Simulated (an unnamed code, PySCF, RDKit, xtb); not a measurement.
**SiNH4ClO: a search for the lowest isomer**

Only the formula SiNH4ClO is given. Aim: find the structure of lowest free energy at 298.15 K, then its properties.

The funnel: GFN2-xTB relaxations, single points with a density functional, relaxations at B3LYP-D3(BJ)/def2-SVP, harmonic vibrations, and a last energy at a higher level. All values are calculated.

8 further runs of the same task are left out: 8 set aside as unsound or not needed.

## Step 1: Drawing up candidates

All bonding patterns within simple valence rules are listed by program: one Lewis structure each, at most two rings and one unusual centre or charged pair. O–O, O–halogen and N–halogen bonds and N–N–N chains are not drawn. That gives 9 candidates.

| label | SMILES | spin |
| --- | --- | --- |
| c028 | N[Si@H](O)Cl | singlet |
| c056 | [O-][NH2+][SiH2]Cl | singlet |
| c171 | [NH3+][Si-](O)Cl | singlet |
| c189 | N[Si-]([OH2+])Cl | singlet |
| c194 | NO[SiH2]Cl | singlet |
| c711 | ON[SiH2]Cl | singlet |
| c776 | N[OH+][SiH-]Cl | singlet |
| c808 | O[NH2+][SiH-]Cl | singlet |
| c957 | [NH3+][Si@H-](=O)Cl | singlet |

Candidates are built by distance geometry, with a force field where one applies, in up to four conformers (letters a to d). 6 starts with atoms placed at random are added, to find patterns that the rules miss.

## Step 2: Cheap relaxation of all starts

All 20 starts are relaxed the same way. One of them, c776a (enumerated, embedded by distance geometry and MMFF94), in full:

The input, start.xyz:

```xyz
8
c776a
Cl     2.251948    -1.015534     0.290172
N      0.106611     2.361869    -0.034795
O      0.841886     1.370112    -0.795529
Si     0.398657    -0.222507    -0.355134
H      0.584182     3.227808    -0.253056
H     -0.732775     2.506601    -0.600769
H      1.842622     1.395759    -0.619714
H      0.193899    -0.923057    -1.644382
```

Launch:

```sh
$ xtb start.xyz --gfn 2 --opt
```

What it wrote, shortened:

```text
* xtb version 6.7.1
[...]
          :  # basis functions                  32          :
[...]
          :  # electrons                        26          :
[...]
          :  Hamiltonian                  GFN2-xTB          :
[...]
          :  net charge                          0          :
          :  unpaired electrons                  0          :
[...]
   *** convergence criteria satisfied after 15 iterations ***
[...]
   *** GEOMETRY OPTIMIZATION CONVERGED AFTER 51 ITERATIONS ***
[...]
   *** convergence criteria satisfied after 3 iterations ***
[...]
         ::                     SUMMARY                     ::
         :::::::::::::::::::::::::::::::::::::::::::::::::::::
         :: total energy             -15.230853916063 Eh    ::
         :: gradient norm              0.000362098443 Eh/a0 ::
         :: HOMO-LUMO gap              2.932001966011 eV    ::
         ::.................................................::
         :: SCC energy               -15.294909068900 Eh    ::
         :: -> isotropic ES            0.034741015081 Eh    ::
         :: -> anisotropic ES         -0.012581071928 Eh    ::
         :: -> anisotropic XC         -0.004189201016 Eh    ::
         :: -> dispersion             -0.004535485931 Eh    ::
         :: repulsion energy           0.064055152837 Eh    ::
         :: add. restraining           0.000000000000 Eh    ::
         :: total charge               0.000000000000 e     ::
         :::::::::::::::::::::::::::::::::::::::::::::::::::::
[...]
        13        2.0000           -0.3331333              -9.0650 (HOMO)
        14                         -0.2253842              -6.1330 (LUMO)
[...]
     #   Z          covCN         q      C6AA      α(0)
     1  17 Cl       0.799    -0.404   112.207    16.204
     2   7 N        2.627    -0.227    25.973     7.569
     3   8 O        1.936    -0.347    19.805     6.010
     4  14 Si       1.938     0.381   184.907    28.904
     5   1 H        0.860     0.171     1.265     1.762
     6   1 H        0.859     0.167     1.293     1.781
     7   1 H        0.804     0.327     0.644     1.261
     8   1 H        0.915    -0.067     4.551     3.337
[...]
     #   Z sym  total        # sym  WBO       # sym  WBO       # sym  WBO
 ---------------------------------------------------------------------------
     1  17 Cl   1.011 --     4 Si   0.967
     2   7 N    2.930 --     3 O    0.998     5 H    0.962     6 H    0.958
     3   8 O    2.090 --     2 N    0.998     7 H    0.880     4 Si   0.186
     4  14 Si   2.123 --     1 Cl   0.967     8 H    0.957     3 O    0.186
     5   1 H    0.971 --     2 N    0.962
     6   1 H    0.972 --     2 N    0.958
     7   1 H    0.893 --     3 O    0.880
     8   1 H    0.995 --     4 Si   0.957
 ---------------------------------------------------------------------------
[...]
molecular dipole:
                 x           y           z       tot (Debye)
 q only:       -1.255       0.994      -0.079
   full:       -0.410       0.556      -0.386       2.013
molecular quadrupole (traceless):
[...]
          | TOTAL ENERGY              -15.230853916063 Eh   |
          | GRADIENT NORM               0.000362098443 Eh/α |
          | HOMO-LUMO GAP               2.932001966011 eV   |
           -------------------------------------------------
[...]
```

## Step 3: Distinct minima at GFN2-xTB

20 of the 20 relaxations converged; 2 ended on a minimum already found. 18 distinct structures remain:

| label | start | SMILES after | spin | energy (kcal/mol) | note |
| --- | --- | --- | --- | --- | --- |
| c028a | drawn | N[Si@H](O)Cl | singlet | 0.0 |  |
| c620 | random | N[Si@H](O)Cl | singlet | 0.1 |  |
| c957a | drawn | [NH3][SiH]([O])[Cl] ‡ | singlet | 9.3 |  |
| c171a | drawn | [NH3].[OH][Si][Cl] ‡ | singlet | 46.6 | loosely bound |
| c844 | random | Cl.[H]/N=[SiH]/O | singlet | 49.2 | fell apart |
| c194a | drawn | NO[SiH2]Cl | singlet | 49.8 |  |
| c194b | drawn | NO[SiH2]Cl | singlet | 50.0 |  |
| c056a | drawn | NO[SiH2]Cl | singlet | 50.6 | bonds changed |
| c927 | random | Cl.N=[Si]=O.[H][H] | singlet | 59.7 | fell apart |
| c577 | random | [NH2][Si][Cl].[OH2] ‡ | singlet | 61.3 | fell apart |
| c189a | drawn | [NH2][Si][Cl].[OH2] ‡ | singlet | 62.0 | fell apart |
| c301 | random and drawn | ON[SiH2]Cl | singlet | 62.4 |  |
| c711b | drawn | ON[SiH2]Cl | singlet | 64.3 |  |
| c932 | random | Cl.ON=[SiH2] | singlet | 110.6 | fell apart |
| c808c | drawn | [OH][NH2][SiH][Cl] ‡ | singlet | 115.3 |  |
| c776a | drawn | [NH2][OH].[SiH][Cl] ‡ | singlet | 116.6 | fell apart |
| c776b | drawn | [NH2][OH].[SiH][Cl] ‡ | singlet | 117.6 | fell apart |
| c808a | drawn | [NH2][OH].[SiH][Cl] ‡ | singlet | 122.1 | loosely bound |

‡ marks the bonded skeleton alone, with all bonds drawn single: no Lewis structure was assigned that passes a check against the bond lengths.

## Step 4: Single points on the low minima

A choice of the minima (the low ones first, few conformers of a pattern, up to a cap) and the lowest that fell apart get a single point at r2SCAN-D4/def2-SVP on the tight-binding geometry, and one at HF/STO-3G for comparison. The lowest singlets are also tried as triplets at the same geometry (label ending in t). The first, c028a:

The input, input.yaml:

```yaml
crystal:
  periodic: [false, false, false]
  atoms:
    - {symbol: Cl, position_ang: [-0.228291, -0.189534, 1.931005]}
    - {symbol: N, position_ang: [-2.089693, -0.479675, -0.614894]}
    - {symbol: O, position_ang: [-0.154175, -2.287370, -0.006472]}
    - {symbol: Si, position_ang: [-0.498336, -0.702173, 0.003191]}
    - {symbol: H, position_ang: [-2.441717, 0.455881, -0.727376]}
    - {symbol: H, position_ang: [-2.829325, -1.082280, -0.288216]}
    - {symbol: H, position_ang: [0.384569, 0.077082, -0.846899]}
    - {symbol: H, position_ang: [-0.311091, -2.812324, -0.786425]}
basis:
  gaussian:
    orbitals: def2-SVP
hamiltonian:
  xc: {name: r2SCAN}
  dispersion: d4
scf:
  lower_state_search: off
output: {orbitals: {seedname: orbitals}}
```

Launch:

```sh
$ dft run input.yaml --threads 2 --pin off --max-ram 4350MiB --events-out events.jsonl --progress --plain --runs-dir runs
```

What it wrote, shortened:

```text
Warning: RAYON_NUM_THREADS=2 ignored (pool sized by the plan → 2); use --threads N
Functional definition: r2SCAN
  name "r2SCAN"
[...]
938 factors; their error is unknown
[...]
mean field -23993.30749851 eV, -881.7377873223 hartree, gradient 4.7e-7 eV, S^2 0.000000; 0 other end points of the search recorded, 0 dependent functions left out
reference -23993.30750656 eV, -881.7377876183 hartree; 25, 25 occupied and 59, 59 virtual orbitals, 938 factors
Total energy: -23993.34751997 eV, -881.7392580839 hartree
Checks for a lower state left out: stability, starts, cluster_reference, orbital_swaps, neighbouring_geometries, increment
```

It took 1.7 s on 2 threads of AMD EPYC 7R43 (Zen 3), shared host.

Relative energies in kcal/mol, each column from its lowest structure that stays in one piece:

| label | SMILES | spin | GFN2-xTB | HF/STO-3G | r2SCAN-D4/def2-SVP |
| --- | --- | --- | --- | --- | --- |
| c620 | N[Si@H](O)Cl | singlet | 0.1 | 0.0 | 0.0 |
| c028a | N[Si@H](O)Cl | singlet | 0.0 | 0.5 | 0.3 |
| c957a | [NH3][SiH]([O])[Cl] ‡ | singlet | 9.3 | 67.2 | 26.6 |
| c171a | [NH3].[OH][Si][Cl] ‡ | singlet | 46.6 | 21.5 | 30.3 |
| c844 | Cl.[H]/N=[SiH]/O | singlet | 49.2 | 135.9 | 79.6 |
| c620t | N[Si@H](O)Cl | triplet | – | – | 153.6 |
| c957at | [NH3][SiH]([O])[Cl] ‡ | triplet | – | – | 168.6 |

‡ marks the bonded skeleton alone, with all bonds drawn single: no Lewis structure was assigned that passes a check against the bond lengths.

## Step 5: Relaxing the best candidates

3 candidates are relaxed at B3LYP-D3(BJ)/def2-SVP (chosen among the lowest in one piece). The first, c620:

The input, input.yaml:

```yaml
crystal:
  periodic: [false, false, false]
  atoms:
    - {symbol: Cl, position_ang: [1.997005, 0.460292, 1.506623]}
    - {symbol: "N", position_ang: [0.202809, -0.438740, -0.867279]}
    - {symbol: O, position_ang: [-1.007634, 0.375349, 1.304272]}
    - {symbol: Si, position_ang: [0.308870, -0.447865, 0.833925]}
    - {symbol: H, position_ang: [0.314459, -1.799944, 1.373153]}
    - {symbol: H, position_ang: [-0.564958, 0.007984, -1.333851]}
    - {symbol: H, position_ang: [-1.147192, 0.609640, 2.216765]}
    - {symbol: H, position_ang: [0.998949, -0.565326, -1.463587]}
basis:
  gaussian: {orbitals: def2-SVP}
relax: {f_tol: 0.003}
hamiltonian: {xc: {name: B3LYP}, dispersion: d3bj}
scf: {lower_state_search: "off"}
```

Launch:

```sh
$ dft run input.yaml --threads 2 --pin off --max-ram 4350MiB --events-out events.jsonl --progress --plain --runs-dir runs
```

What it wrote, shortened:

```text
Warning: RAYON_NUM_THREADS=2 ignored (pool sized by the plan → 2); use --threads N
[...]
Functional definition: B3LYP
  name "B3LYP"
[...]
860 factors; integrals over basis functions are off by at most 5.2e-4 eV
[...]
mean field -23997.45185111 eV, -881.8900894711 hartree, gradient 1.9e-6 eV, S^2 0.000000; 0 other end points of the search recorded, 0 dependent functions left out
[...]
reference -23997.45207700 eV, -881.8900977725 hartree; 25, 25 occupied and 59, 59 virtual orbitals, 860 factors
relax step   1: F+E_penalty+E_count = -23997.75774141 eV  Δ(F+E_penalty+E_count) = +0.000e0 eV  max|allowed force component| = 9.776e-1 eV/Å  Δτ_max = 0.0000 Å  (14 SCF iters, accepted)
[...]
relax step   5: F+E_penalty+E_count = -23997.85588884 eV  Δ(F+E_penalty+E_count) = -8.019e-3 eV  max|allowed force component| = 8.677e-2 eV/Å  Δτ_max = 0.0463 Å  (19 SCF iters, accepted)
[...]
Total energy: -23997.90657125 eV, -881.9068001280 hartree
Atom 0 at     1.817432     0.690438     1.619674 Å, force    -0.000209    -0.000095     0.000459 eV/Å
Atom 1 at     0.131720    -0.430475    -0.888832 Å, force     0.000481    -0.001001    -0.000162 eV/Å
Atom 2 at    -1.138044     0.192258     1.421072 Å, force     0.001505    -0.000950    -0.000534 eV/Å
Atom 3 at     0.255596    -0.461704     0.809254 Å, force    -0.001296     0.002485     0.001251 eV/Å
Atom 4 at     0.529697    -1.854670     1.224518 Å, force    -0.000645     0.000628    -0.000152 eV/Å
Atom 5 at    -0.150597     0.408935    -1.384973 Å, force     0.000090    -0.000468     0.000663 eV/Å
Atom 6 at    -1.039504     0.703208     2.233423 Å, force     0.000881    -0.001059    -0.001187 eV/Å
Atom 7 at     0.696007    -1.046600    -1.464117 Å, force    -0.000807     0.000459    -0.000338 eV/Å
Dipole moment:    -0.021128     0.005494    -0.208410 e Å
Checks for a lower state left out: stability, starts, cluster_reference, orbital_swaps, neighbouring_geometries, increment
```

It took 36 s on 2 threads of AMD EPYC 7R43 (Zen 3), shared host.

Energy change by step (eV): 0.0000, -0.0754, -0.0852, -0.0901, -0.0981, -0.1062, -0.1125, -0.0436, -0.1314, -0.1294, -0.1393, -0.1445, -0.1458, -0.1463, -0.1484, -0.1485, -0.1486, -0.1486.

After the run. Bond lengths: Cl1–Si4 2.103 Å, N2–Si4 1.703 Å, O3–Si4 1.657 Å, Si4–H5 1.479 Å, N2–H6 1.015 Å, O3–H7 0.965 Å, N2–H8 1.014 Å. Angles: Cl1–Si4–N2 115.4°, Cl1–Si4–O3 105.4°, N2–Si4–O3 107.4°, Cl1–Si4–H5 105.7°, N2–Si4–H5 108.1°, O3–Si4–H5 115.1°, Si4–N2–H6 121.5°, Si4–N2–H8 120.9°, Si4–O3–H7 115.7°, H6–N2–H8 112.3°.

## Step 6: The relaxed candidates

| label | spin | r2SCAN-D4/def2-SVP (kcal/mol) | B3LYP-D3(BJ)/def2-SVP, relaxed (kcal/mol) | time |
| --- | --- | --- | --- | --- |
| c620 | singlet | 0.0 | 0.0 | 36 s |
| c028a | singlet | 0.3 | 1.2 | 26 s |
| c957a | singlet | 26.6 | 27.8 | 14 s |

c620: Bond lengths: Cl1–Si4 2.103 Å, N2–Si4 1.703 Å, O3–Si4 1.657 Å, Si4–H5 1.479 Å, N2–H6 1.015 Å, O3–H7 0.965 Å, N2–H8 1.014 Å. Angles: Cl1–Si4–N2 115.4°, Cl1–Si4–O3 105.4°, N2–Si4–O3 107.4°, Cl1–Si4–H5 105.7°, N2–Si4–H5 108.1°, O3–Si4–H5 115.1°, Si4–N2–H6 121.5°, Si4–N2–H8 120.9°, Si4–O3–H7 115.7°, H6–N2–H8 112.3°.

c028a: Bond lengths: Cl1–Si4 2.079 Å, N2–Si4 1.718 Å, O3–Si4 1.658 Å, N2–H5 1.016 Å, N2–H6 1.017 Å, Si4–H7 1.481 Å, O3–H8 0.965 Å. Angles: Cl1–Si4–N2 114.8°, Cl1–Si4–O3 103.7°, N2–Si4–O3 109.8°, Cl1–Si4–H7 107.3°, N2–Si4–H7 106.9°, O3–Si4–H7 114.6°, Si4–N2–H5 118.9°, Si4–N2–H6 120.1°, Si4–O3–H8 114.6°, H5–N2–H6 110.7°.

c957a: Bond lengths: Cl1–Si4 2.105 Å, N2–Si4 1.999 Å, O3–Si4 1.539 Å, N2–H5 1.026 Å, N2–H6 1.025 Å, N2–H7 1.025 Å, Si4–H8 1.487 Å. Some angles: Cl1–Si4–N2 93.5°, Cl1–Si4–O3 122.0°, N2–Si4–O3 104.7°, Cl1–Si4–H8 105.0°, N2–Si4–H8 97.7°, O3–Si4–H8 125.5°, Si4–N2–H5 106.0°, Si4–N2–H6 110.1°, Si4–N2–H7 115.6°, H5–N2–H6 107.2°.

## Step 7: Harmonic analysis of the finalists

The lowest few in one piece go on as finalists. Harmonic vibrations at B3LYP-D3(BJ)/def2-SVP test each finalist and give the zero-point energy and the thermal terms. The first, c620:

The input, input.yaml:

```yaml
basis:
  gaussian:
    orbitals: def2-SVP
crystal:
  periodic: [false, false, false]
  atoms:
    - symbol: Cl
      position_ang: [1.817432, 0.690438, 1.619674]
    - symbol: "N"
      position_ang: [0.131720, -0.430475, -0.888832]
    - symbol: O
      position_ang: [-1.138044, 0.192258, 1.421072]
    - symbol: Si
      position_ang: [0.255596, -0.461704, 0.809254]
    - symbol: H
      position_ang: [0.529697, -1.854670, 1.224518]
    - symbol: H
      position_ang: [-0.150597, 0.408935, -1.384973]
    - symbol: H
      position_ang: [-1.039504, 0.703208, 2.233423]
    - symbol: H
      position_ang: [0.696007, -1.046600, -1.464117]
scf:
  lower_state_search: "off"
hamiltonian:
  xc: {name: B3LYP}
  dispersion: d3bj
phonons: {}
```

Launch:

```sh
$ dft run input.yaml --threads 2 --pin off --max-ram 4350MiB --events-out events.jsonl --progress --plain --runs-dir runs
```

What it wrote, shortened:

```text
Warning: RAYON_NUM_THREADS=2 ignored (pool sized by the plan → 2); use --threads N
[... 2 set-up lines as earlier in the session ...]
[...]
861 factors; integrals over basis functions are off by at most 4.5e-4 eV
[...]
mean field -23997.60326929 eV, -881.8956539865 hartree, gradient 2.7e-6 eV, S^2 0.000000; 0 other end points of the search recorded, 0 dependent functions left out
[...]
reference -23997.60349542 eV, -881.8956622966 hartree; 25, 25 occupied and 59, 59 virtual orbitals, 861 factors
[...]
861 factors; integrals over basis functions are off by at most 4.5e-4 eV
mean field -23997.60332722 eV, -881.8956561155 hartree, gradient 1.2e-6 eV, S^2 0.000000; 0 other end points of the search recorded, 0 dependent functions left out
[...]
reference -23997.60355339 eV, -881.8956644271 hartree; 25, 25 occupied and 59, 59 virtual orbitals, 861 factors
[...]
861 factors; integrals over basis functions are off by at most 4.5e-4 eV
[...]
Atom 1 at     0.131720    -0.430475    -0.888832 Å, force     0.000488    -0.001031    -0.000013 eV/Å
Atom 2 at    -1.138044     0.192258     1.421072 Å, force     0.001409    -0.000929    -0.000547 eV/Å
Atom 3 at     0.255596    -0.461704     0.809254 Å, force    -0.001216     0.002435     0.001186 eV/Å
Atom 4 at     0.529697    -1.854670     1.224518 Å, force    -0.000611     0.000632    -0.000178 eV/Å
Atom 5 at    -0.150597     0.408935    -1.384973 Å, force     0.000108    -0.000413     0.000660 eV/Å
Atom 6 at    -1.039504     0.703208     2.233423 Å, force     0.000897    -0.001039    -0.001205 eV/Å
Atom 7 at     0.696007    -1.046600    -1.464117 Å, force    -0.000841     0.000450    -0.000341 eV/Å
Dipole moment:    -0.021121     0.005493    -0.208409 e Å
Vibrations: 190.08 204.59 250.63 310.08 341.58 376.88 508.48 738.19 796.39 850.83 879.55 900.75 983.14 1531.26 2281.91 3580.20 3678.40 3874.11 cm⁻¹, zero-point energy 1.381002 eV
Checks for a lower state left out: stability, starts, cluster_reference, orbital_swaps, neighbouring_geometries, increment
```

Wall time 71 s (2 threads of AMD EPYC 7R43 (Zen 3), shared host).

## Step 8: Thermal terms of the finalists

At 298.15 K and 1 atm, ideal gas, rigid rotor and harmonic oscillator:

| label | SMILES | spin | point group | lowest mode (cm⁻¹) | zero-point (kcal/mol) | G − E (kcal/mol) |
| --- | --- | --- | --- | --- | --- | --- |
| c620 | N[Si@H](O)Cl | singlet | C1 | 190 | 31.8 | 12.9 |
| c028a | N[Si@H](O)Cl | singlet | C1 | 191 | 31.9 | 13.0 |
| c957a | [NH3][SiH]([O])[Cl] ‡ | singlet | C1 | 11 | 33.1 | 12.6 |

Chiral structures get −RT ln 2 for their mirror image.

‡ marks the bonded skeleton alone, with all bonds drawn single: no Lewis structure was assigned that passes a check against the bond lengths.

## Step 9: The final energy

Each finalist gets a single point at CCSD(T)/def2-TZVP.

c620, CCSD(T)/def2-TZVP:

The input, input.yaml:

```yaml
crystal:
  periodic: [false, false, false]
  atoms:
    - {symbol: Cl, position_ang: [1.817432, 0.690438, 1.619674]}
    - {symbol: N, position_ang: [0.131720, -0.430475, -0.888832]}
    - {symbol: O, position_ang: [-1.138044, 0.192258, 1.421072]}
    - {symbol: Si, position_ang: [0.255596, -0.461704, 0.809254]}
    - {symbol: H, position_ang: [0.529697, -1.854670, 1.224518]}
    - {symbol: H, position_ang: [-0.150597, 0.408935, -1.384973]}
    - {symbol: H, position_ang: [-1.039504, 0.703208, 2.233423]}
    - {symbol: H, position_ang: [0.696007, -1.046600, -1.464117]}
basis:
  gaussian:
    orbitals: def2-TZVP
correlation:
  method: ccsd_t
  frozen_orbitals: {O: 1, Cl: 5, Si: 5, "N": 1, H: 0}
```

Launch:

```sh
$ dft run input.yaml --threads 2 --pin off --max-ram 4350MiB --events-out events.jsonl --progress --plain --runs-dir runs
```

What it wrote, shortened:

```text
Warning: RAYON_NUM_THREADS=2 ignored (pool sized by the plan → 2); use --threads N
Functional definition: HF
  name "HF"
[...]
1034 factors; integrals over basis functions are off by at most 1.3e-3 eV
[...]
mean field -23954.28407011 eV, -880.3037027796 hartree, gradient 2.1e-6 eV, S^2 0.000000; 0 other end points of the search recorded, 0 dependent functions left out
12 core orbitals not correlated: weight in the atoms' cores, before any rotation towards them, 1.000 or more for the frozen orbitals, at most 0.000 for the correlated occupied ones
reference -23954.28407011 eV, -880.3037027796 hartree; 13, 13 occupied and 135, 135 virtual orbitals, 1034 factors
second order -20.37064734 eV of doubles, -0.00000000 eV of singles
cycle   1  -20.82634782 eV  change   -4.6e-1 eV  update   8.6e-2
[...]
cycle   9  -21.34619694 eV  change   -4.4e-6 eV  update   1.2e-5
perturbative correction -0.79457694 eV, -0.0292001638 hartree
Total energy: -23976.42484398 eV, -881.1173612120 hartree
```

It took 32 s on 2 threads of AMD EPYC 7R43 (Zen 3), shared host; peak memory 1.2 GiB.

## Step 10: c028a at CCSD(T)/def2-TZVP

The input, input.yaml:

```yaml
crystal:
  periodic: [false, false, false]
  atoms:
    - {symbol: Cl, position_ang: [-0.234713, -0.207030, 1.998672]}
    - {symbol: "N", position_ang: [-2.100199, -0.526724, -0.587191]}
    - {symbol: O, position_ang: [-0.078157, -2.327714, -0.045308]}
    - {symbol: Si, position_ang: [-0.499340, -0.724995, 0.002740]}
    - {symbol: H, position_ang: [-2.383428, 0.381373, -0.945177]}
    - {symbol: H, position_ang: [-2.877113, -0.985633, -0.118332]}
    - {symbol: H, position_ang: [0.369703, 0.164706, -0.801060]}
    - {symbol: H, position_ang: [-0.364812, -2.794377, -0.840430]}
basis:
  gaussian: {orbitals: def2-TZVP}
magnetization: {spin_polarized: false, initial_magnetization: 0}
correlation: {method: ccsd_t, frozen_orbitals: {O: 1, Cl: 5, Si: 5, "N": 1, H: 0}}
```

Launch:

```sh
$ dft run input.yaml --threads 2 --pin off --max-ram 4350MiB --events-out events.jsonl --progress --plain --runs-dir runs
```

What it wrote, shortened:

```text
Warning: RAYON_NUM_THREADS=2 ignored (pool sized by the plan → 2); use --threads N
[... 2 set-up lines as earlier in the session ...]
[...]
1033 factors; integrals over basis functions are off by at most 1.1e-3 eV
[...]
mean field -23954.24005218 eV, -880.3020851505 hartree, gradient 2.2e-6 eV, S^2 0.000000; 0 other end points of the search recorded, 0 dependent functions left out
12 core orbitals not correlated: weight in the atoms' cores, before any rotation towards them, 1.000 or more for the frozen orbitals, at most 0.000 for the correlated occupied ones
reference -23954.24005218 eV, -880.3020851505 hartree; 13, 13 occupied and 135, 135 virtual orbitals, 1033 factors
second order -20.37736545 eV of doubles, -0.00000000 eV of singles
cycle   1  -20.83310211 eV  change   -4.6e-1 eV  update   8.6e-2
[...]
cycle   9  -21.35488949 eV  change   -6.8e-6 eV  update   1.3e-5
perturbative correction -0.79548042 eV, -0.0292333663 hartree
Total energy: -23976.39042209 eV, -881.1160962308 hartree
```

It took 32 s on 2 threads of AMD EPYC 7R43 (Zen 3), shared host; peak memory 1.2 GiB.

(Continued in part 2 of 2.)
